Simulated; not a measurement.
# InP3: one candidate of a structure search

Where does this trial cell of InP3 go when cell and atoms are let free?

Computed with an electronic-structure code (DFT PBE, scalar-relativistic, plane waves, PAW, unless a step's input says otherwise).

## 1. Starting point

It takes space group P6/mmm (No. 191, hexagonal). The conventional cell has a = 3.669 Å, b = 3.669 Å, c = 7.643 Å, α = 90.00°, β = 90.00°, γ = 120.00°. In (site symmetry 6/mmm) is surrounded by 6 P at 2.12 Å. Around P (site symmetry -6m2) lie 3 P at 2.12 Å and 3 In at 2.12 Å. Around P (site symmetry 6/mmm) lie 6 P at 3.67 Å and 2 In at 3.82 Å.

Structure file:

```
CELL_PARAMETERS angstrom
3.66867 0.00000 0.00000
-1.83434 3.17716 0.00000
0.00000 0.00000 7.64304
ATOMIC_POSITIONS crystal
In 0.00000 0.00000 0.00000
P 0.33333 0.66667 0.00000
P 0.66667 0.33333 0.00000
P 0.00000 0.00000 0.50000
```

A structure generator made this guess: random cell by space group and Wyckoff sites (P6/mmm, No. 191). Lengths come from tabulated atomic sizes and are only a guess.

## 2. The guess as it stands, on a coarse mesh

Input file input.yaml:

```yaml
crystal:
  lattice:
    - [3.66867195, 0.0, 0.0]
    - [-1.83433598, 3.17716311, 0.0]
    - [0.0, 0.0, 7.64304284]
  atoms:
    - { symbol: In, position: [0.0, 0.0, 0.0] }
    - { symbol: P, position: [0.33333333, 0.66666667, 0.0] }
    - { symbol: P, position: [0.66666667, 0.33333333, 0.0] }
    - { symbol: P, position: [0.0, 0.0, 0.5] }
basis:
  ecutwfc: 420
kpoints:
  mp_grid: { grid: [6, 6, 2] }
hamiltonian:
  xc: pbe
scf:
  occupations: { method: gaussian, width: 0.1 }
  lower_state_search: "off"
output:
  forces: true
  stress: true
  eigenvalues: true
```

Started as:

```bash
> dft run input.yaml --threads 1 --pin off --max-ram 2560MiB --backend cpu --events-out ev --progress --plain --runs-dir out
```

The program printed, cut to the lines that bear on the results:

```text
[...]
SCF converged after 11 iterations
Free energy (F): -7848.256244 eV
[...]
E sigma→0 (E₀):  -7848.241290 eV
Entropy (-TS):   -0.029908 eV (-7.477 meV/atom)
Fermi energy:    6.775678 eV
[...]
--- Forces (eV/Å), atoms counted from 1 ---
  atom   1  In    -0.00000000    -0.00000000     0.00000000
  atom   2  P     -0.00000000     0.00000000     0.00000000
  atom   3  P      0.00000000    -0.00000000     0.00000000
  atom   4  P      0.00000000    -0.00000000     0.00000000
[...]
--- Stress (GPa, compression-positive) ---
      102.294860      -0.000000       0.000000
        0.000000     102.294860       0.000000
        0.000000       0.000000      -3.895039
  P = ⅓ Tr σ = 66.8982 GPa (668.982 kbar)
--- Band table (eV; the first three rows and the last of 14) ---
  k-point 0: bands = ["-13.3534", "-11.4706", "-11.4706", "-9.6998", "-9.6998", "-8.1944", "-2.6283", "-0.5658", "2.2510", "2.2510", "2.6533", "2.8637", "2.8637", "5.9740", "8.5448", "8.5448", "9.5964", "10.1626"]
[...]
```

Run time: 1.8 s. Hardware: 1 thread of Intel Xeon Platinum 8488C (Sapphire Rapids), shared host; peak memory 0.36 GiB.

From the probe: pressure 66.9 GPa, largest force 0.00 eV/Å, gap on this mesh none (metal). A cheap, loose relaxation comes first.

## 3. Coarse relaxation

Edit input.yaml of step 2 so:

```diff
@@ -23 +23,6 @@
   eigenvalues: true
+relax:
+  adjacent_minimum: "off"
+  f_tol: 0.04
+  max_steps: 70
+  cell: { stress_tol: 0.4 }
```

Started as:

```bash
> dft run input.yaml --threads 1 --pin off --max-ram 2560MiB --backend cpu --events-out ev --progress --plain --runs-dir out
```

The program printed:

```text
Warning: RAYON_NUM_THREADS=1 ignored (pool sized by the plan → 1); use --threads N
Engine: dft, x86_64-unknown-linux-gnu
Pseudopotentials: kind: paw
Pseudopotential: In, paw, valence charge 13, recommended cutoff 420 eV (normal), In.paw
Pseudopotential: P, paw, valence charge 5, recommended cutoff 420 eV (normal), P.paw
Functional definition: PBE
  parameter kappa = 0.804
  parameter beta = 0.06672455060314922
  exchange = pbe_x(kappa = kappa, mu = beta*pi^2/3)
  correlation = pbe_c(beta = beta)
Crystal: 4 atoms, lattice volume = 89.087 Å³
Basis set: ecut = 420 eV, 1765 PW (Γ), exchange–correlation on 50×50×108 points (8 copies of the dense FFT grid, shifted against one another)
Bands: 18, of which v1, the nominal top of the filled ones, is band 14 counted from 1 (13 counted from 0)
Symmetry: 24 space group operations
Space group: P6/mmm (ITA 191), of the structure as read, at distance tolerance 4.5e-5 Å
k-points: 14 of 72
Non-local potential: In, projectors of the file, l = 0: 2, l = 1: 2, l = 2: 2, l = 3: 2
Non-local potential: P, projectors of the file, l = 0: 2, l = 1: 2, l = 2: 2
PAW form: soft (Blöchl's): semilocal exchange-correlation on the pseudo side does not see the compensation charge
PAW one-centre angular grid: In, 590 points (default); XC on 64 Gauss nodes
PAW one-centre angular grid: P, 110 points (default); XC on 64 Gauss nodes
Initial density: superposition of atomic densities (neutral atoms: chi_scale 0, normalization atom), corrected by the library's trained network
Initial wavefunctions: pseudopotential atomic-orbital guess
Functional: x = pbe(κ = 0.804, μ = 0.2195149727645171), c = pbe(β = 0.06672455060314922)
SCF iter   1: F=—  HF=-7848.511686 eV  |F-HF|=—  |Δ(HF+E_count)|=         —  Δρ=1.71e-2  dr2=1.21e0  ethr=1.77e-3  ⟨swp⟩=8.7  Hψ=1823  notcnv=0
preconditioner: auto → Resta (q_TF=auto, 2.250 Å⁻¹)  ε∞=3.7  [insulator: Δε(μ)=0.182 eV  Ē_g=12.590 eV  σ=0.100 eV  W_gap=0.52  n_scr=22 (ndim 8)  ℏωp=20.8 eV  f_vac=0.000  D(μ)=2.97/eV (n_scr^D=22)  ε∞_Penn≈3.7]
SCF iter   2: F=—  HF=-7848.295510 eV  |F-HF|=—  |Δ(HF+E_count)|=   2.16e-1  Δρ=1.29e-2  dr2=2.97e-1  ethr=1.77e-3  ⟨swp⟩=3.2  Hψ=448  notcnv=0
SCF iter   3: F=—  HF=-7848.275890 eV  |F-HF|=—  |Δ(HF+E_count)|=   1.96e-2  Δρ=5.86e-3  dr2=1.50e-1  ethr=1.06e-3  ⟨swp⟩=1.8  Hψ=398  notcnv=0
SCF iter   4: F=—  HF=-7848.264178 eV  |F-HF|=—  |Δ(HF+E_count)|=   1.17e-2  Δρ=5.97e-3  dr2=1.12e-1  ethr=5.37e-4  ⟨swp⟩=2.3  Hψ=324  notcnv=0
SCF iter   5: F=—  HF=-7848.260947 eV  |F-HF|=—  |Δ(HF+E_count)|=   3.23e-3  Δρ=4.49e-3  dr2=6.95e-2  ethr=3.99e-4  ⟨swp⟩=1.7  Hψ=367  notcnv=0
SCF iter   6: F=—  HF=-7848.256582 eV  |F-HF|=—  |Δ(HF+E_count)|=   4.37e-3  Δρ=1.15e-3  dr2=2.62e-3  ethr=2.48e-4  ⟨swp⟩=1.7  Hψ=295  notcnv=0
SCF iter   7: F=—  HF=-7848.256231 eV  |F-HF|=—  |Δ(HF+E_count)|=   3.50e-4  Δρ=2.43e-4  dr2=2.49e-4  ethr=9.37e-6  ⟨swp⟩=1.9  Hψ=351  notcnv=0
SCF iter   8: F=—  HF=-7848.256237 eV  |F-HF|=—  |Δ(HF+E_count)|=   5.50e-6  Δρ=5.43e-5  dr2=1.54e-5  ethr=8.88e-7  ⟨swp⟩=2.1  Hψ=323  notcnv=0
SCF iter   9: F=—  HF=-7848.256244 eV  |F-HF|=—  |Δ(HF+E_count)|=   6.87e-6  Δρ=1.02e-5  dr2=1.93e-7  ethr=5.51e-8  ⟨swp⟩=2.4  Hψ=369  notcnv=0
SCF iter  10: F=-7848.256244 eV  HF=-7848.256244 eV  |F-HF|=7.60e-9  |Δ(HF+E_count)|=   9.75e-9  Δρ=4.52e-6  dr2=2.48e-8  ethr=3.57e-10  ⟨swp⟩=8.7  Hψ=1390  notcnv=0
SCF 1 converged in 10 iterations: F = -7848.256244 eV  dr2 = 2.48e-8
relax step   1: F+E_penalty+E_count = -7848.25624358 eV  Δ(F+E_penalty+E_count) = +0.000e0 eV  max|allowed force component| = 2.961e-16 eV/Å  Δτ_max = 0.0000 Å  P = +66.898 GPa  Ω = 89.087 Å³  (10 SCF iters, dr2 threshold 1.00e-7 eV, accepted)
Crystal: 4 atoms, lattice volume = 97.671 Å³
Basis set: ecut = 420 eV, 1885 PW (Γ), exchange–correlation on 50×50×108 points (8 copies of the dense FFT grid, shifted against one another)
Initial density: handed on by an earlier stage of this run
Initial wavefunctions: those handed on with the density
SCF iter   1: F=—  HF=-7852.937788 eV  |F-HF|=—  |Δ(HF+E_count)|=         —  Δρ=1.67e-2  dr2=1.63e0  ethr=3.10e-3  ⟨swp⟩=8.1  Hψ=1601  notcnv=0
preconditioner: auto → Kerker (q_TF=auto, 2.215 Å⁻¹)  [metal: Δε(μ)=0.058 eV  Ē_g=11.658 eV  σ=0.100 eV  W_gap=0.32  n_scr=22 (ndim 8)  ℏωp=19.9 eV  f_vac=0.000  D(μ)=4.96/eV (n_scr^D=36)]
SCF iter   2: F=—  HF=-7852.741749 eV  |F-HF|=—  |Δ(HF+E_count)|=   1.96e-1  Δρ=6.85e-3  dr2=1.48e-1  ethr=3.10e-3  ⟨swp⟩=1.9  Hψ=387  notcnv=0
SCF iter   3: F=—  HF=-7852.712317 eV  |F-HF|=—  |Δ(HF+E_count)|=   2.94e-2  Δρ=4.40e-3  dr2=3.42e-2  ethr=5.29e-4  ⟨swp⟩=2.5  Hψ=345  notcnv=0
SCF iter   4: F=—  HF=-7852.707865 eV  |F-HF|=—  |Δ(HF+E_count)|=   4.45e-3  Δρ=3.67e-3  dr2=6.57e-2  ethr=1.22e-4  ⟨swp⟩=2.1  Hψ=375  notcnv=0
SCF iter   5: F=—  HF=-7852.704458 eV  |F-HF|=—  |Δ(HF+E_count)|=   3.41e-3  Δρ=2.02e-3  dr2=1.89e-2  ethr=1.22e-4  ⟨swp⟩=1.3  Hψ=320  notcnv=0
SCF iter   6: F=—  HF=-7852.703186 eV  |F-HF|=—  |Δ(HF+E_count)|=   1.27e-3  Δρ=2.28e-4  dr2=2.52e-4  ethr=6.76e-5  ⟨swp⟩=1.4  Hψ=272  notcnv=0
SCF iter   7: F=—  HF=-7852.703190 eV  |F-HF|=—  |Δ(HF+E_count)|=   4.01e-6  Δρ=1.36e-4  dr2=3.71e-5  ethr=8.98e-7  ⟨swp⟩=2.7  Hψ=467  notcnv=0
SCF iter   8: F=—  HF=-7852.703201 eV  |F-HF|=—  |Δ(HF+E_count)|=   1.12e-5  Δρ=5.50e-5  dr2=8.54e-6  ethr=1.33e-7  ⟨swp⟩=2.0  Hψ=304  notcnv=0
SCF iter   9: F=-7852.703203 eV  HF=-7852.703203 eV  |F-HF|=6.71e-8  |Δ(HF+E_count)|=   1.78e-6  Δρ=1.02e-5  dr2=2.75e-7  ethr=1.43e-9  ⟨swp⟩=6.4  Hψ=1405  notcnv=0
SCF 2 converged in 9 iterations: F = -7852.703203 eV  dr2 = 2.75e-7
relax step   2: F+E_penalty+E_count = -7852.70320289 eV  Δ(F+E_penalty+E_count) = -4.447e0 eV  max|allowed force component| = 4.441e-16 eV/Å  Δτ_max = 0.0000 Å  P = +39.421 GPa  Ω = 97.671 Å³  energy of the carried Pulay correction = -4.214e-3 eV  (9 SCF iters, dr2 threshold 4.00e-7 eV, accepted)
Crystal: 4 atoms, lattice volume = 106.048 Å³
Basis set: ecut = 420 eV, 2077 PW (Γ), exchange–correlation on 50×50×108 points (8 copies of the dense FFT grid, shifted against one another)
SCF iter   1: F=—  HF=-7855.587455 eV  |F-HF|=—  |Δ(HF+E_count)|=         —  Δρ=1.30e-2  dr2=1.09e0  ethr=3.10e-3  ⟨swp⟩=8.0  Hψ=1543  notcnv=0
preconditioner: auto → Kerker (q_TF=auto, 2.185 Å⁻¹)  [metal: Δε(μ)=0.074 eV  Ē_g=11.092 eV  σ=0.100 eV  W_gap=0.38  n_scr=22 (ndim 8)  ℏωp=19.1 eV  f_vac=0.003  D(μ)=4.01/eV (n_scr^D=36)]
SCF iter   2: F=—  HF=-7855.472907 eV  |F-HF|=—  |Δ(HF+E_count)|=   1.15e-1  Δρ=5.10e-3  dr2=4.40e-2  ethr=3.10e-3  ⟨swp⟩=1.9  Hψ=385  notcnv=0
SCF iter   3: F=—  HF=-7855.460871 eV  |F-HF|=—  |Δ(HF+E_count)|=   1.20e-2  Δρ=2.80e-3  dr2=1.67e-2  ethr=1.57e-4  ⟨swp⟩=2.1  Hψ=305  notcnv=0
SCF iter   4: F=—  HF=-7855.454918 eV  |F-HF|=—  |Δ(HF+E_count)|=   5.95e-3  Δρ=7.21e-4  dr2=1.24e-3  ethr=5.98e-5  ⟨swp⟩=2.0  Hψ=381  notcnv=0
SCF iter   5: F=—  HF=-7855.454964 eV  |F-HF|=—  |Δ(HF+E_count)|=   4.61e-5  Δρ=3.56e-4  dr2=9.21e-4  ethr=4.45e-6  ⟨swp⟩=2.0  Hψ=357  notcnv=0
SCF iter   6: F=—  HF=-7855.454954 eV  |F-HF|=—  |Δ(HF+E_count)|=   9.56e-6  Δρ=8.18e-5  dr2=1.29e-5  ethr=3.29e-6  ⟨swp⟩=1.2  Hψ=256  notcnv=0
SCF iter   7: F=—  HF=-7855.454972 eV  |F-HF|=—  |Δ(HF+E_count)|=   1.80e-5  Δρ=3.34e-5  dr2=2.00e-6  ethr=4.61e-8  ⟨swp⟩=3.0  Hψ=481  notcnv=0
SCF iter   8: F=—  HF=-7855.454975 eV  |F-HF|=—  |Δ(HF+E_count)|=   2.65e-6  Δρ=1.34e-5  dr2=7.06e-7  ethr=1.43e-9  ⟨swp⟩=8.8  Hψ=1366  notcnv=0
SCF iter   9: F=-7855.454975 eV  HF=-7855.454975 eV  |F-HF|=3.34e-10  |Δ(HF+E_count)|=   2.01e-7  Δρ=3.03e-6  dr2=1.77e-8  ethr=1.43e-9  ⟨swp⟩=4.8  Hψ=907  notcnv=0
SCF 3 converged in 9 iterations: F = -7855.454975 eV  dr2 = 1.77e-8
relax step   3: F+E_penalty+E_count = -7855.45497515 eV  Δ(F+E_penalty+E_count) = -2.752e0 eV  max|allowed force component| = 2.961e-16 eV/Å  Δτ_max = 0.0000 Å  P = +21.762 GPa  Ω = 106.048 Å³  energy of the carried Pulay correction = -7.938e-3 eV  (9 SCF iters, dr2 threshold 4.00e-7 eV, accepted)
[... from here on, the SCF cycles and remarks between the steps are left out ...]
relax step   4: F+E_penalty+E_count = -7857.11237517 eV  Δ(F+E_penalty+E_count) = -1.657e0 eV  max|allowed force component| = 1.295e-16 eV/Å  Δτ_max = 0.0000 Å  P = +11.460 GPa  Ω = 113.462 Å³  energy of the carried Pulay correction = -1.092e-2 eV  (7 SCF iters, dr2 threshold 4.00e-7 eV, accepted)
relax step   5: F+E_penalty+E_count = -7858.03449355 eV  Δ(F+E_penalty+E_count) = -9.221e-1 eV  max|allowed force component| = 2.591e-16 eV/Å  Δτ_max = 0.0000 Å  P = +3.652 GPa  Ω = 119.348 Å³  energy of the carried Pulay correction = -1.307e-2 eV  (9 SCF iters, dr2 threshold 4.00e-7 eV, accepted)
relax step   6: F+E_penalty+E_count = -7858.49491380 eV  Δ(F+E_penalty+E_count) = -4.604e-1 eV  max|allowed force component| = 2.220e-16 eV/Å  Δτ_max = 0.0000 Å  P = -0.812 GPa  Ω = 120.595 Å³  energy of the carried Pulay correction = -1.334e-2 eV  (7 SCF iters, dr2 threshold 4.00e-7 eV, accepted)
relax step   7: F+E_penalty+E_count = -7858.80727197 eV  Δ(F+E_penalty+E_count) = -3.124e-1 eV  max|allowed force component| = 2.220e-16 eV/Å  Δτ_max = 0.0000 Å  P = -3.097 GPa  Ω = 118.233 Å³  energy of the carried Pulay correction = -1.225e-2 eV  (6 SCF iters, dr2 threshold 4.00e-7 eV, accepted)
relax step   8: F+E_penalty+E_count = -7859.16684259 eV  Δ(F+E_penalty+E_count) = -3.596e-1 eV  max|allowed force component| = 1.434e-16 eV/Å  Δτ_max = 0.0000 Å  P = -3.751 GPa  Ω = 113.031 Å³  energy of the carried Pulay correction = -1.003e-2 eV  (7 SCF iters, dr2 threshold 4.00e-7 eV, accepted)
relax step   9: F+E_penalty+E_count = -7859.55262209 eV  Δ(F+E_penalty+E_count) = -3.858e-1 eV  max|allowed force component| = 1.110e-16 eV/Å  Δτ_max = 0.0000 Å  P = -3.299 GPa  Ω = 106.492 Å³  energy of the carried Pulay correction = -7.149e-3 eV  (6 SCF iters, dr2 threshold 4.00e-7 eV, accepted)
relax step  10: F+E_penalty+E_count = -7859.86278295 eV  Δ(F+E_penalty+E_count) = -3.102e-1 eV  max|allowed force component| = 5.205e-17 eV/Å  Δτ_max = 0.0000 Å  P = -1.685 GPa  Ω = 99.620 Å³  energy of the carried Pulay correction = -3.929e-3 eV  (7 SCF iters, dr2 threshold 4.00e-7 eV, accepted)
relax step  11: F+E_penalty+E_count = -7859.93617905 eV  Δ(F+E_penalty+E_count) = -7.340e-2 eV  max|allowed force component| = 1.388e-16 eV/Å  Δτ_max = 0.0000 Å  P = -0.553 GPa  Ω = 96.475 Å³  energy of the carried Pulay correction = -2.371e-3 eV  (7 SCF iters, dr2 threshold 4.00e-7 eV, accepted)
relax step  12: F+E_penalty+E_count = -7859.94103188 eV  Δ(F+E_penalty+E_count) = -4.853e-3 eV  max|allowed force component| = 1.804e-16 eV/Å  Δτ_max = 0.0000 Å  P = +0.096 GPa  Ω = 95.301 Å³  energy of the carried Pulay correction = -1.784e-3 eV  (6 SCF iters, dr2 threshold 4.00e-7 eV, accepted)
relax step  13: F+E_penalty+E_count = -7860.23357064 eV  Δ(F+E_penalty+E_count) = -2.925e-1 eV  max|allowed force component| = 1.573e-16 eV/Å  Δτ_max = 0.0000 Å  P = +3.404 GPa  Ω = 95.301 Å³  stress off target by 5.00e0 GPa  SCF on the basis re-selected at this cell (its energy is not comparable with the rows above)  (7 SCF iters)
relax step  14: F+E_penalty+E_count = -7860.32338803 eV  Δ(F+E_penalty+E_count) = -8.982e-2 eV  max|allowed force component| = 3.617e-17 eV/Å  Δτ_max = 0.0000 Å  P = +0.348 GPa  Ω = 100.795 Å³  energy of the carried Pulay correction = -1.406e-3 eV  (6 SCF iters, dr2 threshold 4.00e-7 eV, accepted)
relax step  15: F+E_penalty+E_count = -7860.32407246 eV  Δ(F+E_penalty+E_count) = -6.844e-4 eV  max|allowed force component| = 1.110e-16 eV/Å  Δτ_max = 0.0000 Å  P = -0.005 GPa  Ω = 101.531 Å³  energy of the carried Pulay correction = -1.664e-3 eV  (4 SCF iters, dr2 threshold 4.00e-7 eV, accepted)
Basis set: ecut = 420 eV, 1961 PW (Γ), exchange–correlation on 72×72×72 points (8 copies of the dense FFT grid, shifted against one another)
iter 1 solved again at ethr=6.58e-7 eV; its pass at ethr=3.10e-3 eV (dr2=1.84e-4 eV) is discarded
SCF iter   1: F=—  HF=-7860.325530 eV  |F-HF|=—  |Δ(HF+E_count)|=         —  Δρ=8.31e-5  dr2=1.43e-6  ethr=6.58e-7  ⟨swp⟩=4.2  Hψ=2283  notcnv=0
preconditioner: auto → Kerker (q_TF=auto, 2.201 Å⁻¹)  [metal: Δε(μ)=0.040 eV  Ē_g=9.891 eV  σ=0.100 eV  W_gap=0.22  n_scr=20 (ndim 8)  ℏωp=19.5 eV  f_vac=0.009  D(μ)=6.70/eV (n_scr^D=70)]
SCF iter   2: F=—  HF=-7860.325530 eV  |F-HF|=—  |Δ(HF+E_count)|=   9.20e-7  Δρ=3.94e-5  dr2=3.03e-7  ethr=5.12e-9  ⟨swp⟩=2.1  Hψ=454  notcnv=0
SCF iter   3: F=—  HF=-7860.325531 eV  |F-HF|=—  |Δ(HF+E_count)|=   1.10e-6  Δρ=1.00e-5  dr2=3.57e-8  ethr=1.08e-9  ⟨swp⟩=2.0  Hψ=448  notcnv=0
SCF iter   4: F=—  HF=-7860.325531 eV  |F-HF|=—  |Δ(HF+E_count)|=   6.65e-8  Δρ=1.06e-6  dr2=2.67e-9  ethr=1.27e-10  ⟨swp⟩=2.2  Hψ=416  notcnv=0
iter 5 did not close the SCF: its close was put off for the readings that it lacked (scf_convergence_deferred on its scf_iter line)
SCF iter   5: F=-7860.325531 eV  HF=-7860.325531 eV  |F-HF|=8.19e-11  |Δ(HF+E_count)|=   1.95e-9  Δρ=5.00e-7  dr2=4.81e-10  ethr=9.55e-12  ⟨swp⟩=2.6  Hψ=483  notcnv=0
SCF iter   6: F=-7860.325531 eV  HF=-7860.325531 eV  |F-HF|=1.82e-12  |Δ(HF+E_count)|=  2.53e-10  Δρ=1.73e-7  dr2=1.86e-11  ethr=1.72e-12  ⟨swp⟩=4.4  Hψ=1164  notcnv=0
SCF 16 converged in 6 iterations: F = -7860.325531 eV  dr2 = 1.86e-11
relax step  16: F+E_penalty+E_count = -7860.32553074 eV  Δ(F+E_penalty+E_count) = -1.458e-3 eV  max|allowed force component| = 1.295e-16 eV/Å  Δτ_max = 0.0000 Å  P = -0.017 GPa  Ω = 101.531 Å³  stress off target by 2.04e-2 GPa  SCF on the basis re-selected at this cell (its energy is not comparable with the rows above)  (6 SCF iters)
basis re-selected at this cell: Δ(F+E_penalty+E_count) = -1.458e-3 eV, ΔP = -0.012 GPa vs the last step (what re-selecting the basis moved, of the pressure what is left beyond the Pulay correction that the steps carried, after the strain that the cell walked since its last selection, with what the two solves' SCF thresholds leave and, on support functions, any second-order correction that the steps lacked; it is no measure of the basis error at this ecutwfc). The dense FFT grid was sized anew with the basis: this SCF ran on 36×36×36 points, the steps before it on 32×32×36, so part of this shift can come from that change (see relax.cell in the input reference). This SCF's stress stands 2.04e-2 GPa from its target on what of the cell is left free (relax.cell.stress_tol is 4.00e-1 GPa) and its largest allowed force component is 1.30e-16 eV/Å (relax.f_tol is 4.00e-2 eV/Å): within both
SCF converged after 6 iterations
Free energy (F): -7860.325531 eV
Harris-Foulkes:  -7860.325531 eV  (|F-HF|=1.82e-12)
Internal energy: -7860.292048 eV  (E = F + TS)
E sigma→0 (E₀):  -7860.308789 eV
Entropy (-TS):   -0.033483 eV (-8.371 meV/atom)
Fermi energy:    5.170432 eV
--- Per-component energies (eV) ---
  E_band       = -83.503088
  E_kinetic    = 442.487742
  E_local      = -1869.555084  (includes V_loc(G=0)·N_el)
  E_nonlocal   = 469.335776
  E_hartree    = 736.529709
  E_xc         = -393.295508
  E_vxc        = -273.160990  (∫ρ·V_xc dr)
  E_paw        = -5862.676964  (= ΣΔE_a)
  E_vpaw       = -325.669887  (= ΣTr[D̂ρ^β])
  E_aug_tail   = 0.000037  (compensation charges beyond the density's cutoff)
  E_ewald      = -1383.117756
  E_smearing   = -0.033483  (= −TS)
  E_closure    = 0.000000  (closes the sum)
  Σ components = -7860.325531   (vs F -7860.325531, Δ=0.00e0)
--- Forces (eV/Å), atoms counted from 1 ---
  atom   1  In    -0.00000000    -0.00000000     0.00000000
  atom   2  P      0.00000000     0.00000000     0.00000000
  atom   3  P     -0.00000000    -0.00000000     0.00000000
  atom   4  P      0.00000000    -0.00000000     0.00000000
  max |Σ_I F_I| component: 6.49e-31 eV/Å
--- Stress (GPa, compression-positive) ---
       -0.014707       0.000000       0.000000
        0.000000      -0.014707       0.000000
        0.000000       0.000000      -0.020404
  P = ⅓ Tr σ = -0.0166 GPa (-0.166 kbar)
--- Band table (eV; the first three rows and the last of 14) ---
  k-point 0: bands = ["-9.3706", "-9.0933", "-9.0933", "-8.9462", "-8.9462", "-7.1640", "-3.2238", "-1.9282", "1.1497", "2.2319", "2.2319", "2.8982", "2.8982", "4.7576", "4.9985", "6.2266", "6.2266", "6.5693"]
  k-point 1: bands = ["-9.2916", "-9.0929", "-9.0929", "-8.9522", "-8.9522", "-6.8014", "-4.3295", "-1.9025", "1.6770", "2.2772", "2.2772", "3.1744", "3.4643", "3.4643", "5.1739", "5.1739", "6.2938", "9.4158"]
  k-point 2: bands = ["-9.3529", "-9.1057", "-9.0824", "-8.9488", "-8.9467", "-6.9672", "-3.3657", "-2.3819", "1.3190", "1.3747", "1.6043", "3.6669", "4.0087", "4.8133", "5.1116", "6.2395", "6.2764", "6.7727"]
  k-point 13: bands = ["-9.1894", "-9.1024", "-9.1024", "-8.9599", "-8.9599", "-4.8090", "-4.8090", "-4.1171", "-2.2480", "3.0887", "3.0887", "4.0544", "4.3021", "4.3021", "6.3005", "6.3005", "8.5933", "9.3616"]
--- Relaxed structure (14 steps of the walk, 14 accepted, 2 SCFs on fresh bases) ---
  F+E_penalty+E_count = -7860.32553074 eV   max|allowed force component| = 1.295e-16 eV/Å   (the final SCF, on the basis selected at the relaxed cell)
  cell:  # Å, volume = 101.5307 Å³
    - [4.821318911725616, 3.7937296287991125e-9, 0.0]
    - [-2.410659459148274, 4.175384655403862, 0.0]
    - [0.0, 0.0, 5.043533347841812]
  atoms:
    - { symbol: In, position: [4.379864178101437e-33, 4.5217173882882736e-33, 0.0] }
    - { symbol: P, position: [0.33333333333333326, 0.6666666666666666, 0.0] }
    - { symbol: P, position: [0.6666666666666666, 0.3333333333333333, 0.0] }
    - { symbol: P, position: [-1.2910263303540855e-32, -1.6313164187297656e-32, 0.5] }
```

Run time: 24 s. Hardware: 1 thread of Intel Xeon Platinum 8488C (Sapphire Rapids), shared host; peak memory 0.39 GiB.

The steps of the relaxation:

| step | E - E(step 1) (eV/cell) | largest force component (eV/Å) | pressure (GPa) | volume (Å³) |
| --- | --- | --- | --- | --- |
| 1 | 0.0000 | 0.0000 | 66.90 | 89.09 |
| 2 | -4.4470 | 0.0000 | 39.42 | 97.67 |
| 3 | -7.1987 | 0.0000 | 21.76 | 106.05 |
| 4 | -8.8561 | 0.0000 | 11.46 | 113.46 |
| 5 | -9.7783 | 0.0000 | 3.65 | 119.35 |
| 6 | -10.2387 | 0.0000 | -0.81 | 120.59 |
| 7 | -10.5510 | 0.0000 | -3.10 | 118.23 |
| 8 | -10.9106 | 0.0000 | -3.75 | 113.03 |
| 9 | -11.2964 | 0.0000 | -3.30 | 106.49 |
| 10 | -11.6065 | 0.0000 | -1.69 | 99.62 |
| 11 | -11.6799 | 0.0000 | -0.55 | 96.47 |
| 12 | -11.6848 | 0.0000 | 0.10 | 95.30 |
| 13 | -11.9773 | 0.0000 | 3.40 | 95.30 |
| 14 | -12.0671 | 0.0000 | 0.35 | 100.80 |
| 15 | -12.0678 | 0.0000 | 0.00 | 101.53 |
| 16 | -12.0693 | 0.0000 | -0.02 | 101.53 |

Step 1 is the start. Steps 13, 16 each repeat the geometry before them on a plane-wave basis chosen anew, so the energy can jump there without any move.

|  | before | after | change |
| --- | --- | --- | --- |
| a (Å) | 3.669 | 4.821 | +31.4 % |
| b (Å) | 3.669 | 4.821 | +31.4 % |
| c (Å) | 7.643 | 5.044 | -34.0 % |
| volume (Å³/atom) | 22.27 | 25.38 | +14.0 % |
| shortest distance (Å) | 2.118 | 2.522 | +19.1 % |
| space group (0.01 Å) | P6/mmm | P6/mmm | same |

Forces and stress were held to the start's 24 operations: a distortion of lower symmetry was not tested.

(Part 1 of 2 ends here.)
